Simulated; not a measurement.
# YbP (WC type): response to moved atoms and strain

Aim: move atoms of YbP (WC type) or strain its cell, and read the forces, the stress and the rise in energy. This structure was made by substitution into a known type, so it needn't be the compound's stable form.

Method: DFT PBE, scalar-relativistic, plane waves, PAW.

5 further runs of the same task are left out: 4 that didn't finish, 1 set aside as unsound or not needed. Runs told in other sessions of the task aren't counted.

**1. The starting structure**

It takes space group P-6m2 (No. 187, hexagonal). Conventional cell: a = 4.068 Å, b = 4.068 Å, c = 3.309 Å, α = 90.00°, β = 90.00°, γ = 120.00°. Yb (site symmetry -6m2) is surrounded by 6 P at 2.87 Å. P (site symmetry -6m2) has 6 Yb at 2.87 Å in its first shell of neighbours.

Structure file:

```
CELL_PARAMETERS angstrom
4.06786 0.00000 0.00000
-2.03393 3.52287 0.00000
0.00000 0.00000 3.30936
ATOMIC_POSITIONS crystal
Yb 0.00000 0.00000 0.00000
P 0.66667 0.33333 0.50000
```

An earlier run at PBE left this cell at 23.712 Å³/atom and 0.00 GPa (10×10×10 mesh).

The changes: atom 1 (Yb) moved 0.08 Å along x; atom 1 (Yb) moved 0.12 Å along z; strain e2 = -0.02, atoms carried along; strain e3 = +0.02, atoms carried along.

**2. Atom 1 (Yb) moved 0.08 Å along x**

input.yaml

```yaml
crystal:
  lattice:
    - [4.0678572419, 0.0, 0.0]
    - [-2.033928621, 3.5228677105, 0.0]
    - [0.0, 0.0, 3.3093588176]
  atoms:
    - { symbol: Yb, position: [0.0196663735, 0.0, 0.0], spin: -0.32 }
    - { symbol: P, position: [0.6666666667, 0.3333333333, 0.5] }
basis:
  ecutwfc: 420
  ecutrho_ratio: 4
kpoints:
  mp_grid: { grid: [10, 10, 10] }
hamiltonian:
  xc: pbe
scf:
  occupations: { method: gaussian, width: 0.05 }
  lower_state_search: "off"
output:
  forces: true
  stress: true
  eigenvalues: true
  populations: true
  write_density: true
  write_potential: true
  elf: true
  volumetric_format: npy
magnetization:
  spin_polarized: true
checkpoint:
  read: start.run
  write: ck
  compress: false
  write_wavefunctions: false
  write_every: 100000
```

start.run holds the converged state of the cell before the atoms were moved.

On the command line:

```
$ dft run input.yaml --threads 2 --pin off --max-ram 2662MiB --backend cpu --events-out ev --progress --plain --runs-dir out
```

Output:

```text
Warning: checkpoint.read: the run can stay near the saved state's solution: 1 site(s) moved relative to the saved geometry (max |Δs| = 1.967e-2 fractional); the SCF starts from the saved state under `checkpoint.density_extrapolation: transplant`, in force with no word given. A run without `checkpoint.read` takes nothing of the state. A lower free energy from it at the same positions (and U, V and field ramp, if any), with starting moments typed, shows a solution that this start missed, and an equal or higher one rules none out (checkpoint.read, Limitations, in the input reference)
Warning: RAYON_NUM_THREADS=2 ignored (pool sized by the plan → 2); use --threads N
Yb: projections on atomic orbitals take those of the free atom [Kr 4d10] 4f14 5s2 5p6 5d0 6s2, of charge +0.00 (hamiltonian.pseudopotentials.projection_atoms); the dataset's partial waves leave at most 1.5e-4 of an orbital's norm unspanned inside its sphere
Engine: dft, aarch64-unknown-linux-gnu
Pseudopotentials: kind: paw
Pseudopotential: Yb, paw, valence charge 24, recommended cutoff 420 eV (normal), Yb.paw
Pseudopotential: P, paw, valence charge 5, recommended cutoff 420 eV (normal), P.paw
Functional definition: PBE
  parameter kappa = 0.804
  parameter beta = 0.06672455060314922
  exchange = pbe_x(kappa = kappa, mu = beta*pi^2/3)
  correlation = pbe_c(beta = beta)
Crystal: 2 atoms, lattice volume = 47.425 Å³
Basis set: ecut = 420 eV, 911 PW (Γ), exchange–correlation on 60×60×48 points (8 copies of the dense FFT grid, shifted against one another)
Bands: 19, of which v1, the nominal top of the filled ones, is band 15 counted from 1 (14 counted from 0)
Symmetry: 2 space group operations
Space group: Pm (ITA 6), of the structure as read, at distance tolerance 3.6e-5 Å
Magnetic group: BNS 6.18 (UNI 25), of the structure as read, at distance tolerance 3.6e-5 Å
k-points: 312 of 1000 (time reversal used)
Non-local potential: Yb, projectors of the file, l = 0: 3, l = 1: 2, l = 2: 2, l = 3: 3
Non-local potential: P, projectors of the file, l = 0: 2, l = 1: 2, l = 2: 2
PAW form: soft (Blöchl's): semilocal exchange-correlation on the pseudo side does not see the compensation charge
PAW one-centre angular grid: Yb, 590 points (default); XC on 64 Gauss nodes
PAW one-centre angular grid: P, 110 points (default); XC on 64 Gauss nodes
Initial density: read from a saved state, or passed on in memory by an earlier SCF of this step, an earlier step, the calling program or the single point that the run made first, carried with its atoms to this geometry
Starting moments: Σ|m| = 0.32 μB on 1 of 2 sites; this step starts from the density that it was given
Initial wavefunctions: pseudopotential atomic-orbital guess
Functional: x = pbe(κ = 0.804, μ = 0.2195149727645171), c = pbe(β = 0.06672455060314922)
iter 1 solved again at ethr=2.85e-5 eV; its pass at ethr=3.10e-3 eV (dr2=8.25e-3 eV) is discarded
SCF iter   1: F=—  HF=-14552.622714 eV  |F-HF|=—  |Δ(HF+E_count)|=         —  Δρ=3.90e-3 (↑3.90e-3 ↓1.97e-3)  dr2=8.43e-3  dr2_m=8.81e-4  M=-0.343 μB ∫|m|=0.348 μB  β_m=0.30  ethr=2.85e-5  ⟨swp⟩=2.0  Hψ=86161  notcnv=0
preconditioner: auto → none  [metal: Δε(μ)=0.001 eV  Ē_g=10.419 eV  σ=0.050 eV  W_gap=0.01  n_scr=8 (ndim 8)  ℏωp=28.0 eV  f_vac=0.025  D(μ)=5.01/eV (n_scr^D=70)]
SCF iter   2: F=—  HF=-14552.620813 eV  |F-HF|=—  |Δ(HF+E_count)|=   1.90e-3  Δρ=2.40e-3 (↑2.40e-3 ↓1.24e-3)  dr2=2.95e-3  dr2_m=3.86e-4  M=-0.342 μB ∫|m|=0.345 μB  β_m=0.43  ethr=2.85e-5  ⟨swp⟩=2.4  Hψ=18819  notcnv=0
SCF iter   3: F=—  HF=-14552.623086 eV  |F-HF|=—  |Δ(HF+E_count)|=   2.27e-3  Δρ=5.42e-3 (↑5.42e-3 ↓1.72e-3)  dr2=2.24e-2  dr2_m=1.63e-3  M=-0.354 μB ∫|m|=0.361 μB  β_m=0.28  ethr=1.02e-5  ⟨swp⟩=2.2  Hψ=23515  notcnv=0  recentre
SCF iter   4: F=—  HF=-14552.620433 eV  |F-HF|=—  |Δ(HF+E_count)|=   2.65e-3  Δρ=5.69e-4 (↑5.69e-4 ↓4.93e-4)  dr2=1.25e-4  dr2_m=7.66e-5  M=-0.345 μB ∫|m|=0.349 μB  β_m=0.57  ethr=1.02e-5  ⟨swp⟩=2.3  Hψ=20798  notcnv=0
SCF iter   5: F=—  HF=-14552.620549 eV  |F-HF|=—  |Δ(HF+E_count)|=   1.16e-4  Δρ=5.07e-4 (↑5.07e-4 ↓1.23e-4)  dr2=1.71e-4  dr2_m=1.78e-5  M=-0.347 μB ∫|m|=0.352 μB  β_m=0.57  ethr=4.31e-7  ⟨swp⟩=2.0  Hψ=25817  notcnv=0
SCF iter   6: F=—  HF=-14552.620528 eV  |F-HF|=—  |Δ(HF+E_count)|=   2.12e-5  Δρ=1.04e-4 (↑1.04e-4 ↓4.66e-5)  dr2=7.44e-6  dr2_m=9.78e-7  M=-0.346 μB ∫|m|=0.351 μB  β_m=0.52  ethr=4.31e-7  ⟨swp⟩=2.2  Hψ=20483  notcnv=0
SCF iter   7: F=—  HF=-14552.620526 eV  |F-HF|=—  |Δ(HF+E_count)|=   1.51e-6  Δρ=1.54e-5 (↑1.21e-5 ↓1.54e-5)  dr2=1.48e-7  dr2_m=1.20e-8  M=-0.346 μB ∫|m|=0.351 μB  β_m=0.61  ethr=2.57e-8  ⟨swp⟩=2.7  Hψ=21206  notcnv=0
iter 8 did not close the SCF: its close was put off for a magnetic moment that had not settled (scf_convergence_deferred on its scf_iter line)
SCF iter   8: F=-14552.620526 eV  HF=-14552.620526 eV  |F-HF|=5.01e-8  |Δ(HF+E_count)|=   1.04e-8  Δρ=1.05e-5 (↑1.05e-5 ↓2.28e-6)  dr2=3.97e-8  dr2_m=1.42e-8  M=-0.346 μB ∫|m|=0.351 μB  β_m=0.67  ethr=3.45e-10  ⟨swp⟩=12.6  Hψ=104715  notcnv=0
iter 9 did not close the SCF: its close was put off for a magnetic moment that had not settled (scf_convergence_deferred on its scf_iter line)
SCF iter   9: F=-14552.620526 eV  HF=-14552.620526 eV  |F-HF|=3.80e-8  |Δ(HF+E_count)|=   7.83e-9  Δρ=7.26e-6 (↑7.26e-6 ↓2.51e-6)  dr2=3.14e-8  dr2_m=4.85e-9  M=-0.346 μB ∫|m|=0.351 μB  β_m=0.65  ethr=1.37e-10  ⟨swp⟩=7.1  Hψ=86128  notcnv=0
SCF iter  10: F=-14552.620526 eV  HF=-14552.620526 eV  |F-HF|=8.77e-9  |Δ(HF+E_count)|=   1.82e-9  Δρ=2.86e-6 (↑2.86e-6 ↓1.10e-6)  dr2=6.28e-9  dr2_m=4.77e-10  M=-0.346 μB ∫|m|=0.351 μB  ethr=1.08e-10  ⟨swp⟩=7.2  Hψ=85397  notcnv=0
SCF 1 converged in 10 iterations: F = -14552.620526 eV  dr2 = 6.28e-9
SCF converged after 10 iterations
Magnetization: -0.3463 μB (14.3268 up, 14.6732 down)
Absolute magnetization: 0.3508 μB (∫|ρ↑−ρ↓|, with the PAW one-centre terms)
Spin contamination: 0.0022 ħ² per cell (⟨S²⟩ above its minimum at these occupations)
Per-site moments (μB) at R_I (Å): [(-0.29781687283413566, 1.161958846993715), (-0.03257989148441907, 1.161958846993715)]
Free energy (F): -14552.620526 eV
Harris-Foulkes:  -14552.620526 eV  (|F-HF|=8.77e-9)
Internal energy: -14552.614299 eV  (E = F + TS)
E sigma→0 (E₀):  -14552.617413 eV
Entropy (-TS):   -0.006227 eV (-3.114 meV/atom)
Fermi energy:    10.317060 eV
--- Per-component energies (eV) ---
  E_band       = 22.962244
  E_kinetic    = 430.778777
  E_local      = -6530.254682  (includes V_loc(G=0)·N_el)
  E_nonlocal   = 568.792768
  E_hartree    = 2849.444148
  E_xc         = -228.311641
  E_vxc        = -268.722835  (∫ρ·V_xc dr)
  E_paw        = -7914.530632  (= ΣΔE_a)
  E_vpaw       = 123.471982  (= ΣTr[D̂ρ^β])
  E_aug_tail   = 0.000006  (compensation charges beyond the density's cutoff)
  E_ewald      = -3728.533043
  E_smearing   = -0.006227  (= −TS)
  E_closure    = -0.000000  (closes the sum)
  Σ components = -14552.620526   (vs F -14552.620526, Δ=0.00e0)
--- Forces (eV/Å), atoms counted from 1 ---
  atom   1  Yb    -0.29659683    -0.03057625     0.00000000
  atom   2  P      0.29660291     0.03057677     0.00000000
  max |Σ_I F_I| component: 6.09e-6 eV/Å
--- Stress (GPa, compression-positive) ---
        0.101077       1.076342       0.000000
        1.076341       0.054171       0.000000
        0.000000       0.000000       0.168465
  P = ⅓ Tr σ = 0.1079 GPa (1.079 kbar)
--- Band table (eV; the first three rows and the last of 624) ---
  k-point 0 ↑: bands = ["-40.7867", "-13.0474", "-13.0459", "-12.8283", "-0.0606", "9.1586", "9.2029", "9.9755", "9.9809", "10.0692", "10.0824", "10.0847", "10.1086", "10.1774", "11.3755", "12.2045", "13.5169", "15.9170", "16.4089"]
  k-point 1 ↑: bands = ["-40.7844", "-13.0414", "-13.0400", "-12.8834", "0.0750", "9.2123", "9.2318", "9.8732", "9.9910", "10.0555", "10.0615", "10.1383", "10.1729", "10.1782", "10.7324", "12.3450", "14.0875", "14.9177", "15.2788"]
  k-point 2 ↑: bands = ["-40.7781", "-13.0278", "-13.0247", "-13.0226", "0.4592", "8.9425", "9.3016", "9.3448", "10.0079", "10.0597", "10.0620", "10.1466", "10.1784", "10.2704", "10.3029", "13.1783", "13.9198", "14.1850", "14.9160"]
  k-point 311 ↓: bands = ["-40.8832", "-13.4225", "-13.1785", "-13.0955", "1.8788", "7.0929", "8.3398", "8.7624", "9.8324", "9.8352", "9.8688", "9.8745", "9.8845", "9.8941", "9.9405", "12.3657", "15.2999", "16.0761", "16.4271"]
--- Löwdin populations: 2 sites ---
  site symbol       q [e]    m [muB]
     0     Yb     23.8773    -0.2893
     1      P      5.0729    -0.0556
  spilling = 0.001716 (of n_electrons = 29.000000)
```

Wall time 57 s (2 threads of Arm Neoverse V2, shared host); peak memory 0.75 GiB.

This gives: volume 23.712 Å³/atom, pressure 0.11 GPa, metallic, spin moments in the atoms' spheres Yb -0.30 μB.

Forces on the atoms, as numbers:

| atom | x (eV/Å) | y (eV/Å) | z (eV/Å) |
| --- | --- | --- | --- |
| Yb1 | -0.297 | -0.031 | 0.000 |
| P2 | 0.297 | 0.031 | 0.000 |

Density in a lattice plane of the grid's cell (edges 4.07 and 3.31 Å, at 0.000 of the third edge), which holds Yb.

Values in e/Å³, 10 rows by 12 columns:
```
22.22 15.94  4.40  0.66  0.15  0.09  0.09  0.08  0.10  0.30  1.87  9.60
 5.01  3.72  1.28  0.33  0.15  0.13  0.13  0.12  0.12  0.19  0.66  2.42
 0.62  0.52  0.30  0.18  0.17  0.18  0.19  0.17  0.15  0.15  0.21  0.41
 0.15  0.15  0.14  0.16  0.20  0.24  0.25  0.23  0.19  0.15  0.13  0.13
 0.09  0.10  0.12  0.16  0.22  0.26  0.28  0.25  0.20  0.15  0.12  0.10
 0.15  0.15  0.14  0.16  0.20  0.24  0.25  0.23  0.19  0.15  0.13  0.13
 0.62  0.52  0.30  0.18  0.17  0.18  0.19  0.17  0.15  0.15  0.21  0.41
 5.01  3.72  1.28  0.33  0.15  0.13  0.13  0.12  0.12  0.19  0.66  2.42
22.22 15.94  4.40  0.66  0.15  0.09  0.09  0.08  0.10  0.30  1.87  9.60
39.50 28.20  7.41  0.92  0.15  0.08  0.07  0.07  0.10  0.37  2.95 16.73
```
Columns run along the first of these edges and rows up along the second, over one cell in 12 and 10 even steps from the bottom left corner. Atoms in the plane (fractional): Yb at (0.02, 0.00).

ELF in the same plane.

Values, 10 rows by 12 columns:
```
0.77 0.80 0.72 0.35 0.07 0.15 0.26 0.20 0.07 0.17 0.59 0.80
0.73 0.69 0.49 0.17 0.13 0.37 0.50 0.43 0.19 0.10 0.35 0.64
0.34 0.29 0.15 0.13 0.38 0.64 0.69 0.66 0.47 0.16 0.11 0.23
0.06 0.07 0.12 0.35 0.66 0.76 0.77 0.76 0.68 0.40 0.14 0.07
0.05 0.08 0.21 0.51 0.74 0.79 0.79 0.78 0.73 0.53 0.24 0.09
0.06 0.07 0.12 0.35 0.66 0.76 0.77 0.76 0.68 0.40 0.14 0.07
0.34 0.29 0.15 0.13 0.38 0.64 0.69 0.66 0.47 0.16 0.11 0.23
0.73 0.69 0.49 0.17 0.13 0.37 0.50 0.43 0.19 0.10 0.35 0.64
0.77 0.80 0.72 0.35 0.07 0.15 0.26 0.20 0.07 0.17 0.59 0.80
0.62 0.73 0.77 0.44 0.07 0.08 0.16 0.12 0.05 0.23 0.67 0.79
```
Columns run along the first of these edges and rows up along the second, over one cell in 12 and 10 even steps from the bottom left corner. Atoms in the plane (fractional): Yb at (0.02, 0.00).

Both are smooth fields of the valence electrons: close to the nuclei they are not physical.

Spin density (up less down) in a lattice plane of the grid's cell (edges 4.07 and 3.31 Å, at 0.000 of the third edge), which holds Yb.

Values in e/Å³, 10 rows by 12 columns:
```
-0.40 -0.28 -0.06  0.00  0.00  0.00  0.00  0.00  0.00  0.00 -0.02 -0.16
-0.04 -0.03 -0.01  0.00  0.00  0.00  0.00  0.00  0.00  0.00  0.00 -0.02
 0.00  0.00  0.00  0.00  0.00  0.00  0.00  0.00  0.00  0.00  0.00  0.00
 0.00  0.00  0.00  0.00  0.00  0.00  0.00  0.00  0.00  0.00  0.00  0.00
 0.00  0.00  0.00  0.00  0.00  0.00  0.00  0.00  0.00  0.00  0.00  0.00
 0.00  0.00  0.00  0.00  0.00  0.00  0.00  0.00  0.00  0.00  0.00  0.00
 0.00  0.00  0.00  0.00  0.00  0.00  0.00  0.00  0.00  0.00  0.00  0.00
-0.04 -0.03 -0.01  0.00  0.00  0.00  0.00  0.00  0.00  0.00  0.00 -0.02
-0.40 -0.28 -0.06  0.00  0.00  0.00  0.00  0.00  0.00  0.00 -0.02 -0.16
-0.79 -0.54 -0.11  0.00  0.00  0.00  0.00  0.00  0.00  0.00 -0.03 -0.29
```
Columns run along the first of these edges and rows up along the second, over one cell in 12 and 10 even steps from the bottom left corner. Atoms in the plane (fractional): Yb at (0.02, 0.00).

The highest ELF values outside the cores: 0.89 beside P, off the lines to its neighbours, 1.0 Å from P.

ELF in the plane through atom 1 (Yb) and two of its nearest P neighbours, 7.2 Å on a side, that atom in the middle and its first bond to the right.

Ten even steps from '0' (0.00) to '9' (0.88):
```
1101344311246788998520000
1015788741168854799852000
0037978972279600079862000
0027988862289820278752100
0004788631389997887532110
0000122100146788764333443
0000000000011122334567887
0001111101366531136888899
0000111004788873148851279
1000011015887885159820038
4100000004898873159972268
7410000001466631158999887
8520000000011100013467764
8521000000001100012211123
6321000000111100368763015
3223221000111102788886227
4567753100000003798897228
7889987310000001589874138
8756998631000000135431026
```
Atoms in the plane (Å from the middle): Yb (1.9, -2.7), P (2.8, 0.0), Yb (0.0, 0.0), P (0.9, 2.7), Yb (-1.9, 2.7).

(Part 1 of 2 ends here.)
